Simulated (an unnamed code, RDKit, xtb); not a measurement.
# Si2NH5Cl: from the formula to a structure, part 2 of 2

Given the formula Si2NH5Cl (odd number of electrons) and nothing else, which arrangement of the atoms is the most stable in the gas at 298.15 K, and what are its properties?

xtb, the unnamed code and PySCF; isolated molecules. The steps go on from the part before.

## Step 9: The final energy

Each finalist gets a single point at CCSD(T)/def2-SVP + MP2/def2-TZVPP - MP2/def2-SVP.

c390, CCSD(T)/def2-SVP:

The input, input.yaml:

```yaml
crystal:
  periodic: [false, false, false]
  atoms:
    - {symbol: Cl, position_ang: [-2.021380, 1.106156, 0.401306]}
    - {symbol: "N", position_ang: [0.586628, -0.341025, -0.721150]}
    - {symbol: Si, position_ang: [1.885110, -0.536591, 0.447353]}
    - {symbol: Si, position_ang: [-0.443585, 1.032539, -0.963802]}
    - {symbol: H, position_ang: [-1.048428, 0.944013, -2.316172]}
    - {symbol: H, position_ang: [0.250221, -1.207914, -1.140241]}
    - {symbol: H, position_ang: [2.950882, -1.405808, -0.153826]}
    - {symbol: H, position_ang: [0.360564, 2.261334, -0.769041]}
    - {symbol: H, position_ang: [2.412890, 0.837026, 0.721582]}
basis:
  gaussian: {orbitals: def2-SVP}
total_charge: 0
magnetization: {spin_polarized: true, initial_magnetization: 1}
correlation: {method: ccsd_t, frozen_orbitals: {H: 0, Cl: 5, Si: 5, "N": 1}}
scf: {omitted_lower_state_checks: [cluster_reference]}
```

The run is started by

```bash
$ dft run input.yaml --threads 2 --pin off --max-ram 4350MiB --events-out events.jsonl --progress --plain --runs-dir runs
```

Standard output, shortened:

```text
Warning: RAYON_NUM_THREADS=2 ignored (pool sized by the plan → 2); use --threads N
Functional definition: HF
  name "HF"
[...]
892 factors; integrals over basis functions are off by at most 1.2e-3 eV
[...]
mean field -29780.61980864 eV, -1094.4175919385 hartree, gradient 1.8e-6 eV, S^2 0.753411; 0 other end points of the search recorded, 0 dependent functions left out
16 core orbitals not correlated: weight in the atoms' cores, before any rotation towards them, 1.000 or more for the frozen orbitals, at most 0.000 for the correlated occupied ones
reference -29780.61980864 eV, -1094.4175919385 hartree; 13, 12 occupied and 64, 65 virtual orbitals, 892 factors
second order -13.04873821 eV of doubles, -0.00000000 eV of singles
cycle   1  -13.99260068 eV  change   -9.4e-1 eV  update   8.8e-2
[...]
cycle  10  -14.48536858 eV  change    9.4e-6 eV  update   1.5e-5
perturbative correction -0.36437569 eV, -0.0133905597 hartree
Total energy: -29795.46955292 eV, -1094.9633099751 hartree
Checks for a lower state left out: cluster_reference
```

Wall time 7.8 s (2 threads of Intel Xeon 6975P-C (Granite Rapids), shared host); peak memory 0.57 GiB.

## Step 10: c390 at MP2/def2-TZVPP

The input, input.yaml:

```yaml
basis:
  gaussian:
    orbitals: def2-TZVPP
crystal:
  periodic: [false, false, false]
  atoms:
    - symbol: Cl
      position_ang: [-2.021380, 1.106156, 0.401306]
    - symbol: N
      position_ang: [0.586628, -0.341025, -0.721150]
    - symbol: Si
      position_ang: [1.885110, -0.536591, 0.447353]
    - symbol: Si
      position_ang: [-0.443585, 1.032539, -0.963802]
    - symbol: H
      position_ang: [-1.048428, 0.944013, -2.316172]
    - symbol: H
      position_ang: [0.250221, -1.207914, -1.140241]
    - symbol: H
      position_ang: [2.950882, -1.405808, -0.153826]
    - symbol: H
      position_ang: [0.360564, 2.261334, -0.769041]
    - symbol: H
      position_ang: [2.412890, 0.837026, 0.721582]
magnetization:
  spin_polarized: true
  initial_magnetization: 1
correlation:
  method: mp2
  frozen_orbitals: {H: 0, Cl: 5, Si: 5, "N": 1}
```

The run is started by

```bash
$ dft run input.yaml --threads 2 --pin off --max-ram 4350MiB --events-out events.jsonl --progress --plain --runs-dir runs
```

Standard output:

```text
Warning: RAYON_NUM_THREADS=2 ignored (pool sized by the plan → 2); use --threads N
[... 2 set-up lines as earlier in the session ...]
  exchange = exact_x
  correlation = 0
1309 factors; integrals over basis functions are off by at most 9.9e-4 eV
mean field evaluation 1: about -29789.2035 eV, gradient 2.5e1 eV
mean field evaluation 2: about -29789.2089 eV, gradient 2.5e1 eV
mean field evaluation 4: about -29792.4260 eV, gradient 3.0e0 eV
mean field evaluation 8: about -29792.5252 eV, gradient 1.4e-1 eV
mean field -29792.52573448 eV, -1094.8551266429 hartree, gradient 8.7e-6 eV, S^2 0.754957; 0 other end points of the search recorded, 0 dependent functions left out
16 core orbitals not correlated: weight in the atoms' cores, before any rotation towards them, 1.000 or more for the frozen orbitals, at most 0.000 for the correlated occupied ones
reference -29792.52573448 eV, -1094.8551266429 hartree; 13, 12 occupied and 198, 199 virtual orbitals, 1309 factors
second order -17.02456980 eV of doubles, -0.00000000 eV of singles
Total energy: -29809.55030428 eV, -1095.4807680435 hartree
```

Wall time 5.4 s (2 threads of Intel Xeon 6975P-C (Granite Rapids), shared host); peak memory 0.57 GiB.

## Step 11: c125a at CCSD(T)/def2-SVP

The input, input.yaml:

```yaml
crystal:
  periodic: [false, false, false]
  atoms:
    - {symbol: Cl, position_ang: [1.360321, -0.862314, 3.230754]}
    - {symbol: "N", position_ang: [-0.011271, -2.284654, 0.764628]}
    - {symbol: Si, position_ang: [-1.303716, -2.085652, -0.407314]}
    - {symbol: Si, position_ang: [1.297065, -1.213730, 1.159510]}
    - {symbol: H, position_ang: [-1.275495, -3.168299, -1.433992]}
    - {symbol: H, position_ang: [-2.642488, -2.116331, 0.252446]}
    - {symbol: H, position_ang: [-1.096726, -0.767093, -1.063249]}
    - {symbol: H, position_ang: [-0.009513, -3.169058, 1.272895]}
    - {symbol: H, position_ang: [1.012101, 0.079159, 0.459654]}
basis:
  gaussian:
    orbitals: def2-SVP
correlation:
  method: ccsd_t
  frozen_orbitals: {H: 0, Cl: 5, Si: 5, "N": 1}
scf:
  omitted_lower_state_checks: [cluster_reference]
magnetization:
  spin_polarized: true
  initial_magnetization: 1
```

The run is started by

```bash
$ dft run input.yaml --threads 2 --pin off --max-ram 4350MiB --events-out events.jsonl --progress --plain --runs-dir runs
```

Standard output, shortened:

```text
Warning: RAYON_NUM_THREADS=2 ignored (pool sized by the plan → 2); use --threads N
[... 2 set-up lines as earlier in the session ...]
[...]
891 factors; integrals over basis functions are off by at most 1.2e-3 eV
[...]
mean field -29780.55495546 eV, -1094.4152086278 hartree, gradient 2.6e-6 eV, S^2 0.753974; 0 other end points of the search recorded, 0 dependent functions left out
16 core orbitals not correlated: weight in the atoms' cores, before any rotation towards them, 1.000 or more for the frozen orbitals, at most 0.000 for the correlated occupied ones
reference -29780.55495546 eV, -1094.4152086278 hartree; 13, 12 occupied and 64, 65 virtual orbitals, 891 factors
second order -13.03749078 eV of doubles, -0.00000000 eV of singles
cycle   1  -13.98174282 eV  change   -9.4e-1 eV  update   8.9e-2
[...]
cycle  10  -14.47697027 eV  change    1.9e-5 eV  update   2.6e-5
perturbative correction -0.36678006 eV, -0.0134789187 hartree
Total energy: -29795.39870579 eV, -1094.9607063911 hartree
Checks for a lower state left out: cluster_reference
```

Run time: 8.1 s. Hardware: 2 threads of Intel Xeon 6975P-C (Granite Rapids), shared host; peak memory 0.57 GiB.

## Step 12: Free energies and the winner

Energies in kcal/mol from c390; G adds the thermal terms to the CCSD(T)/def2-SVP + MP2/def2-TZVPP - MP2/def2-SVP energy. The columns left of the relaxed level are at the tight-binding geometries.

```
label           SMILES     spin  GFN2-xTB  HF/STO-3G  r2SCAN-D4/def2-SVP  B3LYP-D3(BJ)/def2-SVP  HF/def2-SVP  MP2/def2-SVP  CCSD(T)/def2-SVP + MP2/def2-TZVPP - MP2/def2-SVP     G  share at equilibrium     T1
 c390  [SiH2]N[SiH2]Cl  doublet       0.0        0.0                 0.0                    0.0          0.0           0.0                                               0.0   0.0                79.8 %  0.013
c125a   [SiH3]N[SiH]Cl  doublet      -0.1       -6.4                -0.2                    0.8          1.5           1.8                                               1.3   0.8                20.2 %  0.013
c087a  N[Si]([SiH3])Cl  doublet      20.5       -1.5                 7.8                    9.5         16.5          15.0                                              12.3  12.6               < 0.1 %  0.015
```

Lowest found: c390, `[SiH2]N[SiH2]Cl`, a doublet of point group C1. Bond lengths: N2–Si3 1.758 Å, Cl1–Si4 2.088 Å, N2–Si4 1.734 Å, Si4–H5 1.484 Å, N2–H6 1.020 Å, Si3–H7 1.501 Å, Si4–H8 1.481 Å, Si3–H9 1.497 Å. Some angles: Si3–N2–Si4 128.3°, Cl1–Si4–N2 112.7°, N2–Si3–H7 108.8°, N2–Si3–H9 106.3°, Si3–N2–H6 115.0°, Si4–N2–H6 114.8°, Cl1–Si4–H5 106.9°, Cl1–Si4–H8 107.2°, N2–Si4–H5 108.8°, N2–Si4–H8 108.4°.

```xyz
9

Cl   -2.0214    1.1062    0.4013
N     0.5866   -0.3410   -0.7211
Si    1.8851   -0.5366    0.4474
Si   -0.4436    1.0325   -0.9638
H    -1.0484    0.9440   -2.3162
H     0.2502   -1.2079   -1.1402
H     2.9509   -1.4058   -0.1538
H     0.3606    2.2613   -0.7690
H     2.4129    0.8370    0.7216
```

## Step 13: Density, orbitals and dipole (PBE0/def2-TZVPD)

The input, input.yaml:

```yaml
crystal:
  periodic: [false, false, false]
  atoms:
    - {symbol: Cl, position_ang: [-2.021380, 1.106156, 0.401306]}
    - {symbol: "N", position_ang: [0.586628, -0.341025, -0.721150]}
    - {symbol: Si, position_ang: [1.885110, -0.536591, 0.447353]}
    - {symbol: Si, position_ang: [-0.443585, 1.032539, -0.963802]}
    - {symbol: H, position_ang: [-1.048428, 0.944013, -2.316172]}
    - {symbol: H, position_ang: [0.250221, -1.207914, -1.140241]}
    - {symbol: H, position_ang: [2.950882, -1.405808, -0.153826]}
    - {symbol: H, position_ang: [0.360564, 2.261334, -0.769041]}
    - {symbol: H, position_ang: [2.412890, 0.837026, 0.721582]}
basis:
  gaussian:
    orbitals: def2-TZVPD
total_charge: 0
magnetization:
  spin_polarized: true
  initial_magnetization: 1
hamiltonian:
  xc: pbe0
output: {forces: true, orbitals: {seedname: orbitals}}
```

The run is started by

```bash
$ dft run input.yaml --threads 2 --pin off --max-ram 4350MiB --events-out events.jsonl --progress --plain --runs-dir runs
```

Standard output, shortened:

```text
Warning: RAYON_NUM_THREADS=2 ignored (pool sized by the plan → 2); use --threads N
Functional definition: PBE0
  name "PBE0"
[...]
1334 factors; their error is unknown
[...]
mean field -29839.70996265 eV, -1096.5891150457 hartree, gradient 7.2e-5 eV, S^2 0.752529; 0 other end points of the search recorded, 0 dependent functions left out
[...]
reference -29839.71000836 eV, -1096.5891167255 hartree; 29, 28 occupied and 185, 186 virtual orbitals, 1334 factors
Total energy: -29839.71000836 eV, -1096.5891167255 hartree
Atom 0 at    -2.021380     1.106156     0.401306 Å, force     0.293643     0.013081    -0.286432 eV/Å
Atom 1 at     0.586628    -0.341025    -0.721150 Å, force    -0.060683     0.052177     0.116496 eV/Å
Atom 2 at     1.885110    -0.536591     0.447353 Å, force    -0.228363     0.125899    -0.389456 eV/Å
Atom 3 at    -0.443585     1.032539    -0.963802 Å, force     0.109995    -0.377209     0.236974 eV/Å
Atom 4 at    -1.048428     0.944013    -2.316172 Å, force    -0.001928     0.007846     0.112625 eV/Å
Atom 5 at     0.250221    -1.207914    -1.140241 Å, force     0.112088     0.284021     0.140432 eV/Å
Atom 6 at     2.950882    -1.405808    -0.153826 Å, force    -0.103866     0.065642     0.053690 eV/Å
Atom 7 at     0.360564     2.261334    -0.769041 Å, force    -0.073200    -0.064960     0.026019 eV/Å
Atom 8 at     2.412890     0.837026     0.721582 Å, force    -0.047684    -0.106498    -0.010346 eV/Å
Dipole moment:     0.171809    -0.176823    -0.265389 e Å
```

It took 7.2 s on 2 threads of Intel Xeon 6975P-C (Granite Rapids), shared host; peak memory 0.76 GiB.

## Step 14: Frequencies after a tight-binding relaxation (GFN2-xTB)

The input, start.xyz:

```xyz
9
c390
Cl    -2.021380     1.106156     0.401306
N      0.586628    -0.341025    -0.721150
Si     1.885110    -0.536591     0.447353
Si    -0.443585     1.032539    -0.963802
H     -1.048428     0.944013    -2.316172
H      0.250221    -1.207914    -1.140241
H      2.950882    -1.405808    -0.153826
H      0.360564     2.261334    -0.769041
H      2.412890     0.837026     0.721582
```

The run is started by

```bash
$ xtb start.xyz --gfn 2 --ohess tight --uhf 1
```

Standard output, shortened:

```text
* xtb version 6.7.1
[...]
          :  # basis functions                  39          :
[...]
          :  # electrons                        25          :
[...]
          :  Hamiltonian                  GFN2-xTB          :
[...]
          :  net charge                          0          :
          :  unpaired electrons                  1          :
[...]
   *** convergence criteria satisfied after 15 iterations ***
[...]
   *** GEOMETRY OPTIMIZATION CONVERGED AFTER 35 ITERATIONS ***
[...]
   *** convergence criteria satisfied after 3 iterations ***
[...]
         ::                     SUMMARY                     ::
         :::::::::::::::::::::::::::::::::::::::::::::::::::::
         :: total energy             -13.512516866654 Eh    ::
         :: gradient norm              0.000491858894 Eh/a0 ::
         :: HOMO-LUMO gap              2.407673675662 eV    ::
         ::.................................................::
         :: SCC energy               -13.606706754374 Eh    ::
         :: -> isotropic ES            0.038250854798 Eh    ::
         :: -> anisotropic ES         -0.000226039240 Eh    ::
         :: -> anisotropic XC          0.001980678631 Eh    ::
         :: -> dispersion             -0.007229228658 Eh    ::
         :: repulsion energy           0.094189887720 Eh    ::
         :: add. restraining           0.000000000000 Eh    ::
         :: total charge              -0.000000000000 e     ::
         :::::::::::::::::::::::::::::::::::::::::::::::::::::
[...]
        13        1.0000           -0.2802816              -7.6269 (HOMO)
        14                         -0.1918011              -5.2192 (LUMO)
[...]
molecular dipole:
                 x           y           z       tot (Debye)
 q only:        0.562      -0.482      -0.393
   full:        0.614      -0.262      -0.784       2.616
molecular quadrupole (traceless):
[...]
          | TOTAL ENERGY              -13.512516866657 Eh   |
          | TOTAL ENTHALPY            -13.455680856595 Eh   |
          | TOTAL FREE ENERGY         -13.496308290718 Eh   |
          | GRADIENT NORM               0.000491989969 Eh/α |
[...]
```

## Step 15: The cation at the same geometry (PBE0/def2-TZVPD)

The input, input.yaml:

```yaml
crystal:
  periodic: [false, false, false]
  atoms:
    - {symbol: Cl, position_ang: [-2.021380, 1.106156, 0.401306]}
    - {symbol: N, position_ang: [0.586628, -0.341025, -0.721150]}
    - {symbol: Si, position_ang: [1.885110, -0.536591, 0.447353]}
    - {symbol: Si, position_ang: [-0.443585, 1.032539, -0.963802]}
    - {symbol: H, position_ang: [-1.048428, 0.944013, -2.316172]}
    - {symbol: H, position_ang: [0.250221, -1.207914, -1.140241]}
    - {symbol: H, position_ang: [2.950882, -1.405808, -0.153826]}
    - {symbol: H, position_ang: [0.360564, 2.261334, -0.769041]}
    - {symbol: H, position_ang: [2.412890, 0.837026, 0.721582]}
basis:
  gaussian: {orbitals: def2-TZVPD}
total_charge: 1
magnetization: {spin_polarized: false}
hamiltonian: {xc: {name: PBE0}}
```

The run is started by

```bash
$ dft run input.yaml --threads 2 --pin off --max-ram 4350MiB --events-out events.jsonl --progress --plain --runs-dir runs
```

Standard output:

```text
Warning: RAYON_NUM_THREADS=2 ignored (pool sized by the plan → 2); use --threads N
[... 2 set-up lines as earlier in the session ...]
  parameter a = 0.25
  parameter kappa = 0.804
  parameter beta = 0.06672455060314922
  exchange = (1 - a)*pbe_x(kappa = kappa, mu = beta*pi^2/3) + a*exact_x
  correlation = pbe_c(beta = beta)
1334 factors; their error is unknown
mean field evaluation 1: about -29818.7189 eV, gradient 8.0e1 eV
mean field evaluation 2: about -29768.3804 eV, gradient 1.4e2 eV
mean field evaluation 4: about -29831.4164 eV, gradient 1.1e1 eV
mean field evaluation 8: about -29831.6604 eV, gradient 1.1e-1 eV
mean field evaluation 16: about -29831.6998 eV, gradient 2.3e-4 eV
mean field -29831.69976437 eV, -1096.2947456884 hartree, gradient 5.7e-5 eV, S^2 0.000000; 0 other end points of the search recorded, 0 dependent functions left out
reference -29831.69980853 eV, -1096.2947473111 hartree; 28, 28 occupied and 186, 186 virtual orbitals, 1334 factors
Total energy: -29831.69980853 eV, -1096.2947473111 hartree
```

Wall time 3.3 s (2 threads of Intel Xeon 6975P-C (Granite Rapids), shared host).

Difference from the parent: 8.01 eV. Only this spin of the product was run; a higher spin can lie lower.

## Step 16: The anion at the same geometry (PBE0/def2-TZVPD)

input.yaml, as its differences from that of step 15:

```diff
@@ -13,5 +13,8 @@
 basis:
-  gaussian: {orbitals: def2-TZVPD}
-total_charge: 1
-magnetization: {spin_polarized: false}
-hamiltonian: {xc: {name: PBE0}}
+  gaussian:
+    orbitals: def2-TZVPD
+total_charge: -1
+hamiltonian:
+  xc: pbe0
+scf:
+  lower_state_search: "off"
```

The run is started by

```bash
$ dft run input.yaml --threads 2 --pin off --max-ram 4350MiB --events-out events.jsonl --progress --plain --runs-dir runs
```

Standard output, shortened:

```text
Warning: RAYON_NUM_THREADS=2 ignored (pool sized by the plan → 2); use --threads N
[... 2 set-up lines as earlier in the session ...]
[...]
1334 factors; their error is unknown
[...]
mean field -29840.34788980 eV, -1096.6125584361 hartree, gradient 3.1e-6 eV, S^2 0.000000; 0 other end points of the search recorded, 0 dependent functions left out
reference -29840.34793730 eV, -1096.6125601814 hartree; 29, 29 occupied and 185, 185 virtual orbitals, 1334 factors
Total energy: -29840.34793730 eV, -1096.6125601814 hartree
Checks for a lower state left out: stability, starts, cluster_reference, orbital_swaps, neighbouring_geometries, increment
```

Run time: 2.3 s. Hardware: 2 threads of Intel Xeon 6975P-C (Granite Rapids), shared host.

Parent less the species with the added electron: 0.64 eV.

## Step 17: The quartet at the same geometry (PBE0/def2-TZVPD)

The input, input.yaml:

```yaml
crystal:
  periodic: [false, false, false]
  atoms:
    - symbol: Cl
      position_ang: [-2.021380, 1.106156, 0.401306]
    - symbol: "N"
      position_ang: [0.586628, -0.341025, -0.721150]
    - symbol: Si
      position_ang: [1.885110, -0.536591, 0.447353]
    - symbol: Si
      position_ang: [-0.443585, 1.032539, -0.963802]
    - symbol: H
      position_ang: [-1.048428, 0.944013, -2.316172]
    - symbol: H
      position_ang: [0.250221, -1.207914, -1.140241]
    - symbol: H
      position_ang: [2.950882, -1.405808, -0.153826]
    - symbol: H
      position_ang: [0.360564, 2.261334, -0.769041]
    - symbol: H
      position_ang: [2.412890, 0.837026, 0.721582]
basis:
  gaussian: {orbitals: def2-TZVPD}
magnetization: {spin_polarized: true, initial_magnetization: 3}
hamiltonian: {xc: pbe0}
```

The run is started by

```bash
$ dft run input.yaml --threads 2 --pin off --max-ram 4350MiB --events-out events.jsonl --progress --plain --runs-dir runs
```

Standard output, shortened:

```text
Warning: RAYON_NUM_THREADS=2 ignored (pool sized by the plan → 2); use --threads N
[... 7 set-up lines as earlier in the session ...]
1334 factors; their error is unknown
mean field evaluation 1: about -29822.1151 eV, gradient 4.7e1 eV
mean field evaluation 2: about -29760.8830 eV, gradient 1.0e2 eV
mean field evaluation 4: about -29828.9618 eV, gradient 2.4e1 eV
mean field evaluation 8: about -29833.3634 eV, gradient 1.9e0 eV
mean field evaluation 16: about -29833.4324 eV, gradient 9.4e-3 eV
mean field evaluation 32: about -29832.6069 eV, gradient 4.5e0 eV
mean field -29833.43241925 eV, -1096.3584195807 hartree, gradient 2.6e-5 eV, S^2 3.757593; 4 other end points of the search recorded, 0 dependent functions left out
reference -29833.43247031 eV, -1096.3584214571 hartree; 30, 27 occupied and 184, 187 virtual orbitals, 1334 factors
Total energy: -29833.43247031 eV, -1096.3584214571 hartree
```

Run time: 9.6 s. Hardware: 2 threads of Intel Xeon 6975P-C (Granite Rapids), shared host; peak memory 0.79 GiB.

It lies 6.28 eV above the doublet.

## Step 18: Summary of results

This closing draws on all 2 parts.

| quantity | value |
| --- | --- |
| lowest structure found | [SiH2]N[SiH2]Cl, doublet, C1 |
| next finalist | [SiH3]N[SiH]Cl, doublet, 0.8 kcal/mol higher in G |
| share at equilibrium, among the finalists | 79.8 % |
| funnel | 49 starts, 36 minima at GFN2-xTB, 15 screening runs, 6 relaxed, 3 ranked |
| harmonic wavenumbers, lowest and highest (B3LYP-D3(BJ)/def2-SVP) | 44 and 3557 cm⁻¹ |
| rotational constants, same geometry | 0.2539, 0.05006, 0.04482 cm⁻¹ |
| dipole moment (PBE0/def2-TZVPD) | 1.74 D |
| HOMO energy (highest over α and β) (PBE0/def2-TZVPD) | -5.91 eV |
| LUMO energy (lowest over α and β) (PBE0/def2-TZVPD) | -2.27 eV |
| vertical ionisation energy (to the singlet cation) | 8.01 eV |
| vertical electron affinity | 0.64 eV |
| vertical quartet less doublet | +6.28 eV |

The lowest structure found is `[SiH2]N[SiH2]Cl`. Its margin of 0.8 kcal/mol is inside the likely error of CCSD(T)/def2-SVP + MP2/def2-TZVPP - MP2/def2-SVP with harmonic terms (about 1.5 kcal/mol), so the order of the first two is not settled. GFN2-xTB, B3LYP-D3(BJ)/def2-SVP, HF/def2-SVP and MP2/def2-SVP already put its bonding pattern lowest among the structures in one piece; HF/STO-3G and r2SCAN-D4/def2-SVP favour the doublet [SiH3]N[SiH]Cl. 6 minima inside the window were never screened. Lowest found is not proven lowest: the search is finite, and each finalist counts with one conformer. Patterns outside the rules of the enumeration were met only by chance.
